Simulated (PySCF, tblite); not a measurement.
**C₅H₈GeOS: geometry, infrared bands and NMR shifts**

Wanted: the infrared bands and NMR shifts of C₅H₈GeOS (`[GeH3][O]Cc1cccs1`), by calculation.

The runs use tblite 0.8.0 and PySCF 2.14.0, with density-fitted response routines of our own; the level of theory stands in each step. All values are computed, except where a source is named. Atoms count from 0, in the outputs and in this text.

### Step 1. The molecule as given

16 atoms, charge 0, multiplicity 1; geometry from: force field or distance geometry start.

Bonds of the start (Å): Ge0–O1 1.77, O1–C2 1.40, C2–C3 1.48, C3–C4 1.35, C4–C5 1.33, C5–C6 1.36, C6–S7 1.74, S7–C3 1.90, Ge0–H8 1.53, Ge0–H9 1.56, Ge0–H10 1.58, C2–H11 1.13, C2–H12 1.12, C4–H13 1.14, C5–H14 1.13, C6–H15 1.08.

### Step 2. Geometry optimisation with GFN2-xTB

What the job is given:

```
{"job": {"kind": "relax", "xc": "GFN2-xTB", "basis": "xTB"}, "charge": 0, "multiplicity": 1}
Ge    -2.489500     0.540300     0.720500
O     -1.993300    -0.716800    -0.420500
C     -0.854000    -1.423000    -0.017300
C      0.343800    -0.572500     0.143200
C      1.305400    -0.244600    -0.739200
C      2.329600     0.532100    -0.408900
C      2.472100     1.026600     0.848100
S      1.064700     0.360800     1.636100
H     -1.464000     1.666100     0.895100
H     -2.840700     0.006100     2.146300
H     -3.821500     1.199500     0.194000
H     -0.627500    -2.101500    -0.888800
H     -1.020300    -2.088300     0.865400
H      1.211900    -0.645000    -1.804300
H      3.125800     0.813100    -1.167200
H      3.250000     1.655900     1.253600
```

Started as:

```console
$ OMP_NUM_THREADS=1 python probes_run.py task.json out
```

The driver reads the jobs from task.json and runs them one after another.

The program printed:

```text
step      E/eV     max force
  0    -652.05158    6.202
  1    -652.64359    2.413
  2    -652.84318    1.184
  3    -653.05994    1.047
  4    -653.12745    0.876
  5    -653.24343    0.570
  6    -653.27042    0.491
  7    -653.32433    0.357
  8    -653.34317    0.388
  9    -653.35839    0.346
 10    -653.36611    0.301
 11    -653.37551    0.254
 12    -653.38681    0.333
 13    -653.40027    0.330
 14    -653.41110    0.277
 15    -653.41723    0.201
 16    -653.42069    0.196
 17    -653.42399    0.163
 18    -653.42705    0.176
 19    -653.42940    0.138
 20    -653.43072    0.101
 21    -653.43144    0.073
 22    -653.43191    0.066
 23    -653.43225    0.059
 24    -653.43250    0.035
 25    -653.43271    0.035
 26    -653.43295    0.052
 27    -653.43327    0.066
 28    -653.43361    0.057
 29    -653.43390    0.053
 30    -653.43412    0.031
 31    -653.43430    0.030
 32    -653.43447    0.028
 33    -653.43463    0.036
 34    -653.43475    0.027
 35    -653.43488    0.027
 36    -653.43506    0.037
 37    -653.43532    0.047
 38    -653.43564    0.056
 39    -653.43598    0.051
 40    -653.43629    0.043
 41    -653.43665    0.055
 42    -653.43707    0.056
 43    -653.43753    0.059
 44    -653.43797    0.057
 45    -653.43840    0.045
 46    -653.43887    0.058
 47    -653.43943    0.066
 48    -653.43997    0.056
 49    -653.44038    0.051
 50    -653.44077    0.064
 51    -653.44135    0.069
 52    -653.44223    0.089
 53    -653.44337    0.111
 54    -653.44444    0.094
 55    -653.44518    0.066
 56    -653.44551    0.067
 57    -653.44595    0.082
 58    -653.44648    0.066
 59    -653.44793    0.056
 60    -653.44821    0.045
 61    -653.44854    0.040
 62    -653.44889    0.041
 63    -653.44925    0.048
 64    -653.44956    0.042
 65    -653.44982    0.039
 66    -653.45005    0.044
 67    -653.45030    0.054
 68    -653.45060    0.053
 69    -653.45095    0.042
 70    -653.45129    0.047
 71    -653.45162    0.046
 72    -653.45204    0.066
 73    -653.45255    0.068
 74    -653.45315    0.071
 75    -653.45375    0.067
 76    -653.45430    0.057
 77    -653.45477    0.049
 78    -653.45521    0.051
 79    -653.45561    0.043
 80    -653.45599    0.049
 81    -653.45636    0.053
 82    -653.45667    0.036
 83    -653.45688    0.027
 84    -653.45698    0.021
 85    -653.45703    0.013
 86    -653.45706    0.014
 87    -653.45709    0.015
 88    -653.45714    0.020
 89    -653.45720    0.023
 90    -653.45726    0.022
 91    -653.45733    0.018
 92    -653.45741    0.018
 93    -653.45748    0.017
 94    -653.45753    0.015
 95    -653.45758    0.016
 96    -653.45765    0.024
 97    -653.45778    0.034
 98    -653.45793    0.035
 99    -653.45803    0.020
100    -653.45808    0.011
101    -653.45809    0.010
102    -653.45811    0.009
```

Relaxation path: (not every step is listed)

| step | energy from step 0 (eV) | largest force (eV/Å) |
| --- | --- | --- |
| 0 | 0.0000 | 6.2024 |
| 1 | -0.5920 | 2.4126 |
| 2 | -0.7916 | 1.1844 |
| 3 | -1.0084 | 1.0471 |
| 4 | -1.0759 | 0.8759 |
| 5 | -1.1919 | 0.5699 |
| 6 | -1.2188 | 0.4907 |
| 7 | -1.2728 | 0.3567 |
| 8 | -1.2916 | 0.3882 |
| 16 | -1.3691 | 0.1957 |
| 24 | -1.3809 | 0.0345 |
| 32 | -1.3829 | 0.0279 |
| 40 | -1.3847 | 0.0429 |
| 48 | -1.3884 | 0.0563 |
| 56 | -1.3939 | 0.0670 |
| 64 | -1.3980 | 0.0420 |
| 72 | -1.4005 | 0.0662 |
| 80 | -1.4044 | 0.0492 |
| 88 | -1.4056 | 0.0200 |
| 96 | -1.4061 | 0.0236 |
| 97 | -1.4062 | 0.0336 |
| 98 | -1.4064 | 0.0347 |
| 99 | -1.4065 | 0.0205 |
| 100 | -1.4065 | 0.0112 |
| 101 | -1.4065 | 0.0103 |
| 102 | -1.4065 | 0.0091 |

Close pairs (by a distance rule), those that changed most:

| bond | before (Å) | after (Å) | change (Å) |
| --- | --- | --- | --- |
| C3–S7 | 1.902 | 1.732 | -0.171 |
| Ge0–H10 | 1.577 | 1.488 | -0.088 |
| C4–C5 | 1.327 | 1.414 | +0.087 |
| C4–H13 | 1.142 | 1.076 | -0.066 |
| C5–H14 | 1.135 | 1.075 | -0.060 |
| Ge0–H9 | 1.563 | 1.503 | -0.059 |
| C2–H11 | 1.127 | 1.096 | -0.031 |
| Ge0–H8 | 1.533 | 1.503 | -0.029 |

The final coordinates are the input of the step that follows.

### Step 3. Infrared spectrum with GFN2-xTB

What the job is given:

```
{"job": {"kind": "ir", "xc": "GFN2-xTB", "basis": "xTB"}, "charge": 0, "multiplicity": 1}
Ge    -2.337327     0.725361     0.767202
O     -1.969009    -0.743910    -0.114692
C     -0.785084    -1.511434    -0.035710
C      0.437196    -0.670289     0.082819
C      1.283821    -0.247872    -0.893208
C      2.287323     0.626319    -0.414508
C      2.177621     0.864874     0.915417
S      0.856006     0.016225     1.616725
H     -1.434611     1.849865     0.342227
H     -2.237999     0.505635     2.251137
H     -3.736790     0.909491     0.295217
H     -0.738110    -2.105156    -0.955818
H     -0.850639    -2.195720     0.819980
H      1.197314    -0.553365    -1.920845
H      3.049125     1.057485    -1.039094
H      2.793563     1.481434     1.539223
```

The program printed:

```text
mode    cm-1     km/mol
  1      33.5      0.72
  2      64.2      2.38
  3     100.5      3.51
  4     172.0      2.88
  5     223.9      0.77
  6     274.2      1.26
  7     341.7      1.34
  8     466.5     28.84
  9     497.2     60.59
 10     529.7      6.76
 11     568.7     84.54
 12     584.9     36.73
 13     645.1     89.97
 14     709.1     14.93
 15     736.4     16.63
 16     742.8     15.53
 17     757.1    240.69
 18     809.7    131.57
 19     818.7      9.00
 20     828.1    153.44
 21     848.4     16.95
 22     849.9      0.10
 23     962.8      1.86
 24    1030.4    100.02
 25    1066.4      9.79
 26    1075.3      3.13
 27    1158.2     24.92
 28    1184.8      9.31
 29    1226.1      4.33
 30    1316.5     10.69
 31    1343.1      3.72
 32    1466.2      0.35
 33    1473.4     17.39
 34    1575.4      2.20
 35    1929.2    101.32
 36    1986.7    457.13
 37    2097.8    438.51
 38    2889.8     39.84
 39    2927.4     36.88
 40    3124.5     10.84
 41    3133.6     22.39
 42    3164.5      5.83
```

Which atoms move in the most intense modes:

| cm⁻¹ | km/mol | atoms |
| --- | --- | --- |
| 645 | 90.0 | H10 17 %, C3 15 %, S7 15 %, O1 14 % |
| 757 | 240.7 | H10 42 %, H9 30 %, H8 24 % |
| 810 | 131.6 | H10 49 %, H9 31 %, H8 18 % |
| 828 | 153.4 | H8 55 %, H9 35 % |
| 1030 | 100.0 | C2 43 %, O1 43 % |
| 1929 | 101.3 | H9 47 %, H8 47 % |
| 1987 | 457.1 | H8 49 %, H9 49 % |
| 2098 | 438.5 | H10 93 % |

### Step 4. NMR shieldings: PBE0/pcSseg-1

Settings changed since step 3:

```diff
@@ -1,2 +1,2 @@
-{"job": {"kind": "ir", "xc": "GFN2-xTB", "basis": "xTB"}, "charge": 0, "multiplicity": 1}
+{"job": {"kind": "nmr", "xc": "PBE0", "basis": "pcSseg-1"}, "charge": 0, "multiplicity": 1}
 Ge    -2.337327     0.725361     0.767202
```

Method: GIAO PBE0/pcSseg-1 NMR shielding, non-relativistic, gas phase.

The program printed:

```text
coarse grid: 64592 points
cycle   1  E = -2744.6199882196  dE =  7.344e-01  |g| = 1.110e+00  |ddm| = 4.039e+00
cycle   2  E = -2744.3534745120  dE =  2.665e-01  |g| = 1.583e+00  |ddm| = 1.935e+00
cycle   3  E = -2744.7440250160  dE = -3.906e-01  |g| = 2.911e-01  |ddm| = 1.564e+00
cycle   4  E = -2744.7590354177  dE = -1.501e-02  |g| = 7.290e-02  |ddm| = 2.813e-01
cycle   5  E = -2744.7595789802  dE = -5.436e-04  |g| = 2.032e-02  |ddm| = 7.085e-02
cycle   6  E = -2744.7596651118  dE = -8.613e-05  |g| = 1.008e-02  |ddm| = 3.052e-02
cycle   7  E = -2744.7596899478  dE = -2.484e-05  |g| = 1.792e-03  |ddm| = 1.025e-02
cycle   8  E = -2744.7596906709  dE = -7.231e-07  |g| = 6.647e-04  |ddm| = 2.599e-03
final grid: 135008 points
cycle   9  E = -2744.7597312999  dE =  9.959e-08  |g| = 9.907e-04  |ddm| = 2.404e-03
cycle  10  E = -2744.7597308251  dE =  4.747e-07  |g| = 1.664e-03  |ddm| = 2.807e-03
cycle  11  E = -2744.7597315450  dE = -7.199e-07  |g| = 1.894e-04  |ddm| = 1.812e-03
cycle  12  E = -2744.7597315542  dE = -9.205e-09  |g| = 1.538e-05  |ddm| = 1.811e-04
cycle  13  E = -2744.7597315543  dE = -5.002e-11  |g| = 5.576e-06  |ddm| = 2.363e-05
converged SCF energy = -2744.7597315543

GIAO shielding tensors (ppm)
atom      isotropic    diamagn.    paramagn.     s11        s22        s33       span
  0 Ge    1424.306    2756.495   -1332.189   1314.798   1349.893   1608.228    293.430
  1 O      302.835     401.097     -98.262    233.379    278.534    396.591    163.211
  2 C      120.185     237.314    -117.128     95.876    106.481    158.198     62.322
  3 C       33.453     267.102    -233.650    -41.664     16.353    125.669    167.334
  4 C       54.365     250.802    -196.437    -23.804     43.570    143.328    167.132
  5 C       54.323     254.096    -199.773    -28.052     41.470    149.553    177.605
  6 C       52.327     261.735    -209.408    -37.364     52.847    141.497    178.860
  7 S      275.239    1058.757    -783.517    131.226    294.115    400.377    269.151
  8 H       27.698      29.549      -1.850     20.310     26.598     36.188     15.878
  9 H       26.770      29.026      -2.256     20.078     23.255     36.978     16.901
 10 H       27.297      28.541      -1.244     19.913     22.355     39.623     19.710
 11 H       26.442      28.767      -2.325     21.280     26.017     32.030     10.750
 12 H       26.779      28.383      -1.604     22.459     26.363     31.516      9.057
 13 H       24.483      32.629      -8.145     21.457     23.771     28.221      6.764
 14 H       24.497      30.312      -5.815     21.421     24.493     27.577      6.157
 15 H       24.517      31.061      -6.544     21.533     24.296     27.722      6.190
```

Run time: 44 s. Hardware: 1 thread of Arm Neoverse V1, shared host; peak memory 0.95 GiB.

Shifts follow as δ = σ(reference) − σ, with reference shieldings (ppm) from runs at the same level and on the same kind of geometry: 1H TMS 31.72, 13C TMS 186.9, 17O H2O 336.1, 33S CS2 504, 73Ge GeMe4 1331. The references are single molecules in the gas phase, so shifts against H2O, NH3, PH3, H3PO4 or CFCl3 are not on the usual liquid scales and can be off by tens of ppm. Atoms listed in one row are averaged.

| atoms | environment | σ (ppm) | δ (ppm) |
| --- | --- | --- | --- |
| C3 | substituted aromatic carbon next to the ring sulfur | 33.5 | 153.5 |
| C6 | aromatic CH next to the ring sulfur | 52.3 | 134.6 |
| C5 | aromatic CH | 54.3 | 132.6 |
| C4 | aromatic CH | 54.4 | 132.6 |
| C2 | sp3 CH2 bonded to O, on an aromatic ring | 120.2 | 66.7 |
| H13 | hydrogen on an aromatic CH | 24.48 | 7.23 |
| H14 | hydrogen on an aromatic CH | 24.50 | 7.22 |
| H15 | hydrogen on an aromatic CH next to the ring sulfur | 24.52 | 7.20 |
| H11, H12 | hydrogen on an sp3 CH2 bonded to O, on an aromatic ring | 26.61 | 5.11 |
| H8, H9, H10 | hydrogen on a germanium bonded to O | 27.26 | 4.46 |
| Ge0 | germanium bonded to O, 3 H | 1424 | -93 |
| O1 | oxygen bonded to C, Ge | 302.8 | 33.2 |
| S7 | aromatic ring sulfur | 275 | 228 |

The run also stored atomic charges by several schemes (e):

| atoms | Mulliken | IAO | Hirshfeld | ESP fit |
| --- | --- | --- | --- | --- |
| Ge0 | 0.51 | 0.71 | 0.35 | 0.39 |
| O1 | -0.72 | -0.62 | -0.25 | -0.33 |
| C2 | 0.31 | -0.05 | -0.01 | -0.21 |
| C3 | -0.54 | -0.17 | -0.03 | -0.04 |
| C4 | 0.02 | -0.18 | -0.07 | -0.08 |
| C5 | -0.05 | -0.18 | -0.07 | -0.25 |
| C6 | -0.25 | -0.31 | -0.08 | -0.23 |
| S7 | 0.26 | 0.33 | 0.12 | 0.05 |

Mayer bond orders: Ge0–O1 0.82, O1–C2 0.92, C2–C3 1.02, C3–C4 1.55, C4–C5 1.27, C5–C6 1.59, C6–S7 1.16, S7–C3 1.15.

Ring of atoms C3, C4, C5, C6, S7: NICS(0) -12.1, NICS(1) -11.0, NICS(1)zz -26.2 ppm (means of both faces).

### Step 5. Outcome

| quantity | value |
| --- | --- |
| strongest single infrared mode (GFN2-xTB) | 1987 cm⁻¹, 457 km/mol |
| zero-point energy (GFN2-xTB) | 68.2 kcal/mol |
| 13C shifts against TMS (PBE0/pcSseg-1) | 153.5, 134.6, 132.6, 132.6, 66.7 ppm |
| 1H shifts against TMS (PBE0/pcSseg-1, means over atoms taken as alike) | 7.23, 7.22, 7.20, 5.11, 4.46 ppm |
| 73Ge shifts against GeMe4 (PBE0/pcSseg-1) | -93 ppm |
| 17O shifts against H2O (PBE0/pcSseg-1) | 33.2 ppm |
| 33S shifts against CS2 (PBE0/pcSseg-1) | 228 ppm |

In words: Relaxing lowered the energy by 1.407 eV in 102 steps; the close pair that moved most is C3–S7, from 1.902 to 1.732 Å. No mode is imaginary among the 42: a minimum at this level. The strongest single mode, at 1987 cm⁻¹, moves mainly H8 and H9. GFN2-xTB is a fitted tight-binding method: band positions and strengths are rough. Its intensities can rank the bands wrongly. At PBE0/pcSseg-1: The widest tensor belongs to Ge0: span 293 ppm, with a paramagnetic part of -1332 ppm. NICS(1)zz of -26 ppm above the planar ring from C3 marks a diatropic (aromatic) ring current. Spin-orbit coupling is left out, which matters for shieldings and couplings at and beside the heavy atoms.
